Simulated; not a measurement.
# Ba2TaC2: a trial structure relaxed, part 3 of 3

The task: take a trial cell of Ba2TaC2 to zero force and stress.

DFT PBE, scalar-relativistic, plane waves, PAW.

### 4 Final relaxation

The end of the coarse run is made exact in the group found at a tolerance of 0.06 Å and reduced to its primitive cell.

input.yaml reads:

```yaml
crystal:
  lattice:
    - [3.4523818066, 0.0, 0.0]
    - [-1.7261909033, 2.9898503481, 0.0]
    - [0.0, 0.0, 10.740979316]
  atoms:
    - { symbol: Ba, position: [0.6666666667, 0.3333333333, 0.2759596142] }
    - { symbol: Ba, position: [0.3333333333, 0.6666666667, 0.7240403858] }
    - { symbol: Ta, position: [0.0, 0.0, 0.0] }
    - { symbol: C, position: [0.6666666667, 0.3333333333, 0.8922307979] }
    - { symbol: C, position: [0.3333333333, 0.6666666667, 0.1077692021] }
basis:
  ecutwfc: 420
kpoints:
  mp_grid: { grid: [12, 12, 4] }
hamiltonian:
  xc: pbe
scf:
  occupations: { method: gaussian, width: 0.1 }
output:
  forces: true
  stress: true
  eigenvalues: true
relax:
  adjacent_minimum: "off"
  f_tol: 0.01
  max_steps: 80
  cell: { stress_tol: 0.05 }
```

Started as:

```
$ dft run input.yaml --threads 1 --pin off --max-ram 2560MiB --backend cpu --events-out ev --progress --plain --runs-dir out
```

The log of the run:

```text
Warning: RAYON_NUM_THREADS=1 ignored (pool sized by the plan → 1); use --threads N
Engine: dft, aarch64-unknown-linux-gnu
Pseudopotentials: kind: paw
Pseudopotential: Ba, paw, valence charge 10, recommended cutoff 420 eV (normal), Ba.paw
Pseudopotential: Ta, paw, valence charge 13, recommended cutoff 420 eV (normal), Ta.paw
Pseudopotential: C, paw, valence charge 4, recommended cutoff 420 eV (normal), C.paw
Functional definition: PBE
  parameter kappa = 0.804
  parameter beta = 0.06672455060314922
  exchange = pbe_x(kappa = kappa, mu = beta*pi^2/3)
  correlation = pbe_c(beta = beta)
Crystal: 5 atoms, lattice volume = 110.870 Å³
Basis set: ecut = 420 eV, 2147 PW (Γ), exchange–correlation on 48×48×144 points (8 copies of the dense FFT grid, shifted against one another)
Bands: 26, of which v1, the nominal top of the filled ones, is band 21 counted from 1 (20 counted from 0)
Symmetry: 12 space group operations
Space group: P-3m1 (ITA 164), of the structure as read, at distance tolerance 4.8e-5 Å
k-points: 69 of 576
Non-local potential: Ba, projectors of the file, l = 0: 3, l = 1: 2, l = 2: 2, l = 3: 2
Non-local potential: Ta, projectors of the file, l = 0: 3, l = 1: 2, l = 2: 2, l = 3: 1
Non-local potential: C, projectors of the file, l = 0: 2, l = 1: 2, l = 2: 1
PAW form: soft (Blöchl's): semilocal exchange-correlation on the pseudo side does not see the compensation charge
PAW one-centre angular grid: Ba, 194 points (default); XC on 64 Gauss nodes
PAW one-centre angular grid: Ta, 590 points (default); XC on 64 Gauss nodes
PAW one-centre angular grid: C, 110 points (default); XC on 64 Gauss nodes
Initial density: superposition of atomic densities (neutral atoms: chi_scale 0, normalization atom), corrected by the library's trained network
Initial wavefunctions: pseudopotential atomic-orbital guess
Functional: x = pbe(κ = 0.804, μ = 0.2195149727645171), c = pbe(β = 0.06672455060314922)
SCF iter   1: F=—  HF=-22331.960528 eV  |F-HF|=—  |Δ(HF+E_count)|=         —  Δρ=4.54e-3  dr2=2.43e-1  ethr=1.77e-3  ⟨swp⟩=7.3  Hψ=10000  notcnv=0
preconditioner: auto → Kerker (q_TF=auto, 2.311 Å⁻¹)  [metal: Δε(μ)=0.010 eV  Ē_g=9.524 eV  σ=0.100 eV  W_gap=0.06  n_scr=24 (ndim 8)  ℏωp=19.0 eV  f_vac=0.000  D(μ)=2.80/eV (n_scr^D=12)]
SCF iter   2: F=—  HF=-22331.947688 eV  |F-HF|=—  |Δ(HF+E_count)|=   1.28e-2  Δρ=2.97e-3  dr2=8.94e-2  ethr=5.92e-4  ⟨swp⟩=1.0  Hψ=2346  notcnv=0  defer=1
SCF iter   3: F=—  HF=-22331.937098 eV  |F-HF|=—  |Δ(HF+E_count)|=   1.06e-2  Δρ=1.70e-3  dr2=1.83e-2  ethr=2.18e-4  ⟨swp⟩=1.3  Hψ=1818  notcnv=0  defer=1
SCF iter   4: F=—  HF=-22331.935607 eV  |F-HF|=—  |Δ(HF+E_count)|=   1.49e-3  Δρ=5.82e-4  dr2=1.35e-3  ethr=4.47e-5  ⟨swp⟩=2.2  Hψ=2454  notcnv=0  defer=1
SCF iter   5: F=—  HF=-22331.935462 eV  |F-HF|=—  |Δ(HF+E_count)|=   1.45e-4  Δρ=3.17e-4  dr2=3.47e-4  ethr=3.30e-6  ⟨swp⟩=2.0  Hψ=2532  notcnv=0  defer=1
SCF iter   6: F=—  HF=-22331.935421 eV  |F-HF|=—  |Δ(HF+E_count)|=   4.07e-5  Δρ=8.22e-5  dr2=7.53e-6  ethr=8.46e-7  ⟨swp⟩=2.7  Hψ=2843  notcnv=0  defer=1
SCF iter   7: F=—  HF=-22331.935412 eV  |F-HF|=—  |Δ(HF+E_count)|=   9.37e-6  Δρ=2.56e-5  dr2=2.21e-6  ethr=1.84e-8  ⟨swp⟩=2.0  Hψ=3136  notcnv=0  defer=22
SCF iter   8: F=-22331.935412 eV  HF=-22331.935412 eV  |F-HF|=1.24e-8  |Δ(HF+E_count)|=   1.12e-7  Δρ=5.48e-6  dr2=6.11e-8  ethr=2.44e-10  ⟨swp⟩=8.6  Hψ=10307  notcnv=0
SCF 1 converged in 8 iterations: F = -22331.935412 eV  dr2 = 6.11e-8
relax step   1: F+E_penalty+E_count = -22331.93541179 eV  Δ(F+E_penalty+E_count) = +0.000e0 eV  max|allowed force component| = 7.434e-2 eV/Å  Δτ_max = 0.0000 Å  P = -0.233 GPa  Ω = 110.870 Å³  (8 SCF iters, dr2 threshold 1.00e-7 eV, accepted)
Crystal: 5 atoms, lattice volume = 112.494 Å³
Basis set: ecut = 420 eV, 2179 PW (Γ), exchange–correlation on 48×48×144 points (8 copies of the dense FFT grid, shifted against one another)
Initial density: handed on by an earlier stage of this run
Initial wavefunctions: those handed on with the density
SCF iter   1: F=—  HF=-22332.095901 eV  |F-HF|=—  |Δ(HF+E_count)|=         —  Δρ=1.21e-2  dr2=2.38e0  ethr=3.10e-3  ⟨swp⟩=8.1  Hψ=8743  notcnv=0
preconditioner: auto → Kerker (q_TF=auto, 2.306 Å⁻¹)  [metal: Δε(μ)=0.061 eV  Ē_g=9.622 eV  σ=0.100 eV  W_gap=0.33  n_scr=24 (ndim 8)  ℏωp=18.9 eV  f_vac=0.000  D(μ)=1.66/eV (n_scr^D=4)]
SCF iter   2: F=—  HF=-22331.972358 eV  |F-HF|=—  |Δ(HF+E_count)|=   1.24e-1  Δρ=5.85e-3  dr2=7.60e-1  ethr=3.10e-3  ⟨swp⟩=1.3  Hψ=2371  notcnv=0  defer=6
SCF iter   3: F=—  HF=-22331.918349 eV  |F-HF|=—  |Δ(HF+E_count)|=   5.40e-2  Δρ=4.12e-3  dr2=1.07e-1  ethr=1.85e-3  ⟨swp⟩=1.9  Hψ=2003  notcnv=0  defer=39
SCF iter   4: F=—  HF=-22331.908074 eV  |F-HF|=—  |Δ(HF+E_count)|=   1.03e-2  Δρ=1.57e-3  dr2=5.59e-3  ethr=2.61e-4  ⟨swp⟩=2.0  Hψ=2201  notcnv=0  defer=59
SCF iter   5: F=—  HF=-22331.906936 eV  |F-HF|=—  |Δ(HF+E_count)|=   1.14e-3  Δρ=3.97e-4  dr2=4.26e-4  ethr=1.36e-5  ⟨swp⟩=2.0  Hψ=3147  notcnv=0  defer=59
SCF iter   6: F=—  HF=-22331.906932 eV  |F-HF|=—  |Δ(HF+E_count)|=   4.85e-6  Δρ=9.41e-5  dr2=2.50e-5  ethr=1.04e-6  ⟨swp⟩=2.2  Hψ=2324  notcnv=0  defer=59
SCF iter   7: F=—  HF=-22331.906905 eV  |F-HF|=—  |Δ(HF+E_count)|=   2.62e-5  Δρ=2.70e-5  dr2=2.98e-6  ethr=6.09e-8  ⟨swp⟩=2.2  Hψ=2972  notcnv=0  defer=58
SCF iter   8: F=—  HF=-22331.906906 eV  |F-HF|=—  |Δ(HF+E_count)|=   1.82e-7  Δρ=9.65e-6  dr2=3.99e-7  ethr=7.27e-9  ⟨swp⟩=1.4  Hψ=1938  notcnv=0  defer=58
SCF iter   9: F=-22331.906906 eV  HF=-22331.906906 eV  |F-HF|=1.29e-9  |Δ(HF+E_count)|=   2.78e-8  Δρ=2.32e-6  dr2=1.58e-8  ethr=8.42e-10  ⟨swp⟩=9.9  Hψ=8971  notcnv=0
SCF 2 converged in 9 iterations: F = -22331.906906 eV  dr2 = 1.58e-8
relax step   2: F+E_penalty+E_count = -22331.90690560 eV  Δ(F+E_penalty+E_count) = +2.851e-2 eV  max|allowed force component| = 4.469e-1 eV/Å  Δτ_max = 0.1019 Å  P = +1.274 GPa  Ω = 112.494 Å³  energy of the carried Pulay correction = -9.497e-4 eV  (9 SCF iters, dr2 threshold 3.45e-7 eV, rejected (line search))
Crystal: 5 atoms, lattice volume = 111.517 Å³
Basis set: ecut = 420 eV, 2161 PW (Γ), exchange–correlation on 48×48×144 points (8 copies of the dense FFT grid, shifted against one another)
SCF iter   1: F=—  HF=-22332.052971 eV  |F-HF|=—  |Δ(HF+E_count)|=         —  Δρ=1.04e-2  dr2=1.61e0  ethr=3.10e-3  ⟨swp⟩=7.6  Hψ=7603  notcnv=0
preconditioner: auto → Kerker (q_TF=auto, 2.309 Å⁻¹)  [metal: Δε(μ)=0.019 eV  Ē_g=9.374 eV  σ=0.100 eV  W_gap=0.11  n_scr=24 (ndim 8)  ℏωp=18.9 eV  f_vac=0.000  D(μ)=3.46/eV (n_scr^D=26)]
SCF iter   2: F=—  HF=-22331.972115 eV  |F-HF|=—  |Δ(HF+E_count)|=   8.09e-2  Δρ=4.61e-3  dr2=3.96e-1  ethr=3.10e-3  ⟨swp⟩=1.2  Hψ=2358  notcnv=0  defer=2
SCF iter   3: F=—  HF=-22331.945371 eV  |F-HF|=—  |Δ(HF+E_count)|=   2.67e-2  Δρ=2.95e-3  dr2=8.65e-2  ethr=9.66e-4  ⟨swp⟩=1.9  Hψ=1918  notcnv=0  defer=46
SCF iter   4: F=—  HF=-22331.937864 eV  |F-HF|=—  |Δ(HF+E_count)|=   7.51e-3  Δρ=1.16e-3  dr2=5.16e-3  ethr=2.11e-4  ⟨swp⟩=1.8  Hψ=1865  notcnv=0  defer=47
SCF iter   5: F=—  HF=-22331.936857 eV  |F-HF|=—  |Δ(HF+E_count)|=   1.01e-3  Δρ=4.83e-4  dr2=3.44e-4  ethr=1.26e-5  ⟨swp⟩=2.0  Hψ=2494  notcnv=0  defer=44
SCF iter   6: F=—  HF=-22331.936830 eV  |F-HF|=—  |Δ(HF+E_count)|=   2.68e-5  Δρ=1.08e-4  dr2=3.73e-5  ethr=8.40e-7  ⟨swp⟩=2.0  Hψ=3101  notcnv=0  defer=44
SCF iter   7: F=—  HF=-22331.936815 eV  |F-HF|=—  |Δ(HF+E_count)|=   1.46e-5  Δρ=3.36e-5  dr2=3.10e-6  ethr=9.10e-8  ⟨swp⟩=2.3  Hψ=2276  notcnv=0  defer=44
SCF iter   8: F=—  HF=-22331.936814 eV  |F-HF|=—  |Δ(HF+E_count)|=   1.32e-6  Δρ=8.18e-6  dr2=2.62e-7  ethr=7.57e-9  ⟨swp⟩=2.2  Hψ=2908  notcnv=0  defer=54
SCF iter   9: F=—  HF=-22331.936814 eV  |F-HF|=—  |Δ(HF+E_count)|=   3.25e-9  Δρ=2.66e-6  dr2=9.40e-9  ethr=6.39e-10  ⟨swp⟩=2.3  Hψ=2641  notcnv=0  defer=54
SCF iter  10: F=—  HF=-22331.936814 eV  |F-HF|=—  |Δ(HF+E_count)|=   3.79e-9  Δρ=4.63e-7  dr2=3.05e-10  ethr=2.29e-11  ⟨swp⟩=2.2  Hψ=3095  notcnv=0  defer=54
SCF iter  11: F=-22331.936814 eV  HF=-22331.936814 eV  |F-HF|=1.09e-11  |Δ(HF+E_count)|=  2.95e-10  Δρ=1.30e-7  dr2=2.98e-11  ethr=1.00e-12  ⟨swp⟩=9.5  Hψ=9258  notcnv=0
SCF 3 converged in 11 iterations: F = -22331.936814 eV  dr2 = 2.98e-11
relax step   3: F+E_penalty+E_count = -22331.93681410 eV  Δ(F+E_penalty+E_count) = -1.402e-3 eV  max|allowed force component| = 4.477e-3 eV/Å  Δτ_max = 0.0274 Å  P = -0.023 GPa  Ω = 111.517 Å³  energy of the carried Pulay correction = -3.802e-4 eV  (11 SCF iters, accepted)
Crystal: 5 atoms, lattice volume = 111.718 Å³
iter 1 solved again at ethr=1.55e-5 eV; its pass at ethr=3.10e-3 eV (dr2=6.37e-3 eV) is discarded
SCF iter   1: F=—  HF=-22331.937228 eV  |F-HF|=—  |Δ(HF+E_count)|=         —  Δρ=6.36e-4  dr2=6.35e-3  ethr=1.55e-5  ⟨swp⟩=1.0  Hψ=8588  notcnv=0
preconditioner: auto → Kerker (q_TF=auto, 2.309 Å⁻¹)  [metal: Δε(μ)=0.047 eV  Ē_g=9.498 eV  σ=0.100 eV  W_gap=0.26  n_scr=24 (ndim 8)  ℏωp=18.9 eV  f_vac=0.000  D(μ)=2.44/eV (n_scr^D=6)]
SCF iter   2: F=—  HF=-22331.936944 eV  |F-HF|=—  |Δ(HF+E_count)|=   2.84e-4  Δρ=3.29e-4  dr2=1.76e-3  ethr=1.55e-5  ⟨swp⟩=1.0  Hψ=1794  notcnv=0
SCF iter   3: F=—  HF=-22331.936827 eV  |F-HF|=—  |Δ(HF+E_count)|=   1.17e-4  Δρ=2.03e-4  dr2=2.41e-4  ethr=4.29e-6  ⟨swp⟩=1.3  Hψ=1817  notcnv=0
SCF iter   4: F=—  HF=-22331.936804 eV  |F-HF|=—  |Δ(HF+E_count)|=   2.38e-5  Δρ=7.21e-5  dr2=1.35e-5  ethr=5.88e-7  ⟨swp⟩=2.0  Hψ=2751  notcnv=0
SCF iter   5: F=—  HF=-22331.936788 eV  |F-HF|=—  |Δ(HF+E_count)|=   1.52e-5  Δρ=1.85e-5  dr2=6.90e-7  ethr=3.29e-8  ⟨swp⟩=2.0  Hψ=2436  notcnv=0
SCF iter   6: F=—  HF=-22331.936788 eV  |F-HF|=—  |Δ(HF+E_count)|=   1.18e-7  Δρ=4.12e-6  dr2=1.81e-8  ethr=1.68e-9  ⟨swp⟩=2.1  Hψ=2824  notcnv=0
SCF iter   7: F=-22331.936789 eV  HF=-22331.936789 eV  |F-HF|=2.04e-9  |Δ(HF+E_count)|=   1.02e-8  Δρ=1.05e-6  dr2=5.00e-9  ethr=3.64e-11  ⟨swp⟩=6.7  Hψ=7706  notcnv=0
SCF 4 converged in 7 iterations: F = -22331.936789 eV  dr2 = 5.00e-9
relax step   4: F+E_penalty+E_count = -22331.93678850 eV  Δ(F+E_penalty+E_count) = +2.560e-5 eV  max|allowed force component| = 5.786e-3 eV/Å  Δτ_max = 0.0066 Å  P = -0.011 GPa  Ω = 111.718 Å³  energy of the carried Pulay correction = -4.978e-4 eV  (7 SCF iters, dr2 threshold 1.49e-8 eV, accepted)
Basis set: ecut = 420 eV, 2161 PW (Γ), exchange–correlation on 48×48×150 points (8 copies of the dense FFT grid, shifted against one another)
Initial wavefunctions: pseudopotential atomic-orbital guess (no wavefunctions were taken with the density)
iter 1 solved again at ethr=1.97e-6 eV; its pass at ethr=3.10e-3 eV (dr2=8.07e-4 eV) is discarded
SCF iter   1: F=—  HF=-22331.937287 eV  |F-HF|=—  |Δ(HF+E_count)|=         —  Δρ=6.13e-5  dr2=2.53e-7  ethr=1.97e-6  ⟨swp⟩=3.0  Hψ=14320  notcnv=0
eigensolver tolerance schedule: the retry pair's looser diagonalisation over-reported the residual by 3182.02 of it (diagonalisation noise at an unbounded share of the residual, at the tolerance the schedule requests for it); recorded, not acted on — ethr = c·dr2/N_el stays at c = 1.0e-1
preconditioner: auto → Kerker (q_TF=auto, 2.309 Å⁻¹)  [metal: Δε(μ)=0.039 eV  Ē_g=9.492 eV  σ=0.100 eV  W_gap=0.22  n_scr=24 (ndim 8)  ℏωp=18.9 eV  f_vac=0.000  D(μ)=2.40/eV (n_scr^D=6)]
SCF iter   2: F=—  HF=-22331.937334 eV  |F-HF|=—  |Δ(HF+E_count)|=   4.77e-5  Δρ=3.11e-5  dr2=4.24e-8  ethr=6.18e-10  ⟨swp⟩=3.0  Hψ=4056  notcnv=0
SCF iter   3: F=—  HF=-22331.937344 eV  |F-HF|=—  |Δ(HF+E_count)|=   1.02e-5  Δρ=6.25e-6  dr2=7.04e-9  ethr=1.04e-10  ⟨swp⟩=2.0  Hψ=2670  notcnv=0
SCF iter   4: F=—  HF=-22331.937345 eV  |F-HF|=—  |Δ(HF+E_count)|=   3.68e-7  Δρ=4.72e-7  dr2=4.50e-10  ethr=1.72e-11  ⟨swp⟩=2.0  Hψ=2649  notcnv=0
SCF iter   5: F=—  HF=-22331.937345 eV  |F-HF|=—  |Δ(HF+E_count)|=  2.15e-10  Δρ=2.64e-7  dr2=3.19e-10  ethr=1.10e-12  ⟨swp⟩=1.6  Hψ=1836  notcnv=0
SCF iter   6: F=-22331.937345 eV  HF=-22331.937345 eV  |F-HF|=1.46e-11  |Δ(HF+E_count)|=  3.75e-10  Δρ=6.29e-8  dr2=2.35e-11  ethr=1.00e-12  ⟨swp⟩=4.5  Hψ=7559  notcnv=0
SCF 5 converged in 6 iterations: F = -22331.937345 eV  dr2 = 2.35e-11
relax step   5: F+E_penalty+E_count = -22331.93734487 eV  Δ(F+E_penalty+E_count) = -5.564e-4 eV  max|allowed force component| = 5.765e-3 eV/Å  Δτ_max = 0.0000 Å  P = -0.003 GPa  Ω = 111.718 Å³  stress off target by 4.04e-3 GPa  SCF on the basis re-selected at this cell (its energy is not comparable with the rows above)  (6 SCF iters)
basis re-selected at this cell: Δ(F+E_penalty+E_count) = -5.564e-4 eV, ΔP = +0.007 GPa vs the last step (what re-selecting the basis moved, of the pressure what is left beyond the Pulay correction that the steps carried, after the strain that the cell walked since its last selection, with what the two solves' SCF thresholds leave and, on support functions, any second-order correction that the steps lacked; it is no measure of the basis error at this ecutwfc). The dense FFT grid was sized anew with the basis: this SCF ran on 24×24×75 points, the steps before it on 24×24×72, so part of this shift can come from that change (see relax.cell in the input reference). This SCF's stress stands 4.04e-3 GPa from its target on what of the cell is left free (relax.cell.stress_tol is 5.00e-2 GPa) and its largest allowed force component is 5.77e-3 eV/Å (relax.f_tol is 1.00e-2 eV/Å): within both
SCF converged after 6 iterations
Free energy (F): -22331.937345 eV
Harris-Foulkes:  -22331.937345 eV  (|F-HF|=1.46e-11)
Internal energy: -22331.925322 eV  (E = F + TS)
E sigma→0 (E₀):  -22331.931334 eV
Entropy (-TS):   -0.012022 eV (-2.404 meV/atom)
Fermi energy:    11.080053 eV
--- Per-component energies (eV) ---
  E_band       = -218.128876
  E_kinetic    = 877.783496
  E_local      = -3630.594714  (includes V_loc(G=0)·N_el)
  E_nonlocal   = 182.968104
  E_hartree    = 1572.192197
  E_xc         = -652.097588
  E_vxc        = -596.803220  (∫ρ·V_xc dr)
  E_paw        = -19045.481636  (= ΣΔE_a)
  E_vpaw       = -195.866774  (= ΣTr[D̂ρ^β])
  E_aug_tail   = 0.000176  (compensation charges beyond the density's cutoff)
  E_ewald      = -1636.695357
  E_smearing   = -0.012022  (= −TS)
  E_closure    = 0.000000  (closes the sum)
  Σ components = -22331.937345   (vs F -22331.937345, Δ=0.00e0)
--- Forces (eV/Å), atoms counted from 1 ---
  atom   1  Ba    -0.00000000    -0.00000000    -0.00325207
  atom   2  Ba    -0.00000000     0.00000000     0.00325207
  atom   3  Ta     0.00000000     0.00000000     0.00000000
  atom   4  C      0.00000000     0.00000000    -0.00576531
  atom   5  C     -0.00000000     0.00000000     0.00576531
  max |Σ_I F_I| component: 1.85e-17 eV/Å
--- Stress (GPa, compression-positive) ---
       -0.004037      -0.000000       0.000000
        0.000000      -0.004037       0.000000
        0.000000       0.000000      -0.001167
  P = ⅓ Tr σ = -0.0031 GPa (-0.031 kbar)
--- Band table (eV; the first three rows and the last of 69) ---
  k-point 0: bands = ["-56.9685", "-23.4205", "-23.3263", "-23.3263", "-16.8474", "-16.8404", "-2.9120", "-2.5465", "-0.5983", "-0.5983", "-0.5948", "-0.5948", "0.7667", "3.4334", "7.5626", "8.0641", "8.0641", "10.3020", "10.3774", "11.4100", "11.4100", "11.8285", "12.3167", "12.3167", "13.1359", "13.6949"]
  k-point 1: bands = ["-56.9685", "-23.4205", "-23.3263", "-23.3263", "-16.8465", "-16.8413", "-2.8914", "-2.5733", "-0.5978", "-0.5978", "-0.5952", "-0.5952", "0.7866", "3.4061", "7.6212", "8.0641", "8.0641", "9.9359", "10.7235", "11.4109", "11.4109", "11.7985", "12.3172", "12.3172", "13.1476", "13.6059"]
  k-point 2: bands = ["-56.9685", "-23.4205", "-23.3263", "-23.3263", "-16.8451", "-16.8426", "-2.8667", "-2.6040", "-0.5972", "-0.5972", "-0.5959", "-0.5959", "0.8067", "3.3787", "7.6837", "8.0641", "8.0641", "9.7529", "10.8874", "11.4118", "11.4118", "11.7637", "12.3176", "12.3176", "13.1597", "13.5374"]
  k-point 68: bands = ["-56.9593", "-23.4730", "-23.4730", "-23.3815", "-16.2320", "-16.2320", "-2.9908", "-2.9908", "-2.7647", "-2.7517", "-1.5371", "-1.5371", "2.2588", "2.2588", "7.4008", "8.1131", "8.1131", "9.4730", "9.6585", "9.6585", "12.4757", "13.1612", "13.1612", "13.1722", "13.9967", "14.3705"]
--- Relaxed structure (4 steps of the walk, 3 accepted, 1 SCFs on fresh bases) ---
  F+E_penalty+E_count = -22331.93734487 eV   max|allowed force component| = 5.765e-3 eV/Å   (the final SCF, on the basis selected at the relaxed cell)
  cell:  # Å, volume = 111.7180 Å³
    - [3.4500721180591163, 0.0, 0.0]
    - [-1.7250360590295581, 2.9878500991275803, 9.58905640900864e-34]
    - [0.0, 3.4448498940736644e-33, 10.837678631195347]
  atoms:
    - { symbol: Ba, position: [0.6666666666666666, 0.33333333333333326, 0.272791452398733] }
    - { symbol: Ba, position: [0.33333333333333326, 0.6666666666666665, 0.7272085476012671] }
    - { symbol: Ta, position: [-2.0033523330202087e-36, -2.1471865591510746e-36, -6.434446986835036e-86] }
    - { symbol: C, position: [0.6666666666666666, 0.33333333333333326, 0.8933330859401978] }
    - { symbol: C, position: [0.33333333333333326, 0.6666666666666665, 0.10666691405980215] }
```

Wall time 2 min (1 thread of Arm Neoverse N1, shared host); peak memory 0.48 GiB.

Step by step:

```csv
step,E - E(step 1) (eV/cell),largest force component (eV/Å),pressure (GPa),volume (Å³)
1,0.0000,0.0743,-0.23,110.87
2,0.0285,0.4469,1.27,112.49
3,-0.0014,0.0045,-0.02,111.52
4,-0.0014,0.0058,-0.01,111.72
5,-0.0019,0.0058,0.00,111.72
```

Step 1 is the start. Step 5 repeats the geometry before it on a plane-wave basis chosen anew for that cell, so its energy need not be comparable with the rows above. Step 2 was tried and not accepted.

|  | before | after | change |
| --- | --- | --- | --- |
| a (Å) | 3.452 | 3.450 | -0.1 % |
| b (Å) | 3.452 | 3.450 | -0.1 % |
| c (Å) | 10.741 | 10.838 | +0.9 % |
| volume (Å³/atom) | 22.17 | 22.34 | +0.8 % |
| shortest distance (Å) | 2.305 | 2.303 | -0.1 % |
| space group (0.01 Å) | P-3m1 | P-3m1 | same |

The run keeps the 12 symmetry operations of the start, so it could not have lowered the symmetry.

### 5 Summary of results

The summary covers parts 1 to 3. Changes of volume or cell count from the first structure of part 1.

| quantity | value |
| --- | --- |
| symmetry at the end (tolerance 0.05 Å) | space group P-3m1 (No. 164) |
| conventional cell | a = 3.450 Å, b = 3.450 Å, c = 10.838 Å, α = 90.00°, β = 90.00°, γ = 120.00° |
| volume | 22.34 Å³/atom |
| energy over the elements | +0.26 eV/atom |
| gap on the mesh | none (metal) |

In words: The space group P-3m1 (No. 164) is kept, and the volume per atom shrinks by 13.3 % from the first guess. The formation energy is positive, so the separate elements lie lower. No finished test with a distortion of lower symmetry is shown, so the end may be a saddle point. The runs treat Ta without spin-orbit coupling.
